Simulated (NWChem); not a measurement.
# Lowest excitation of ethylene glycol (C$_{2}$H$_{6}$O$_{2}$)

SMILES: OCCO
```xyz
10

O      1.3394    -0.5140     0.0168
C      0.6212     0.6720    -0.2370
C     -0.8180     0.2591    -0.4526
O     -1.3084    -0.4350     0.6556
H      2.2021    -0.2896     0.3758
H      0.6709     1.3635     0.6262
H      1.0037     1.2079    -1.1282
H     -1.4438     1.1528    -0.6069
H     -0.8765    -0.3479    -1.3802
H     -0.6229    -1.0811     0.8715
```
Charge 0, spin multiplicity 1.

The numbers come from NWChem runs, not from measurements. The geometry was optimised at PBE0/def2-SVP, a minimum by its harmonic frequencies. It is one conformer; others weren't searched.

Basis set: def2-SVP.

Relative cost: rough, from shared machines, SCF included, CIS = 1.

The correlated methods keep 4 core orbitals frozen. B3LYP has NWChem's definition, with VWN1-RPA local correlation. No row is a measurement; the coupled-cluster row has its own basis-set and correlation limits.

| method | lowest vertical singlet excitation energy (eV) | relative cost |
|---|---|---|
| EOM-CCSD | 8.08 | 10 |
| CIS | 9.31 | 1 |
| TDA-BHandHLYP | (withheld) | under 3 |
| TD-PBE | 6.25 | under 3 |
| TD-B3LYP | (withheld) | 3 |

Q: What belongs in the gaps?

A: 
- TDA-BHandHLYP, lowest vertical singlet excitation energy (eV): 8.19
- TD-B3LYP, lowest vertical singlet excitation energy (eV): 7.24
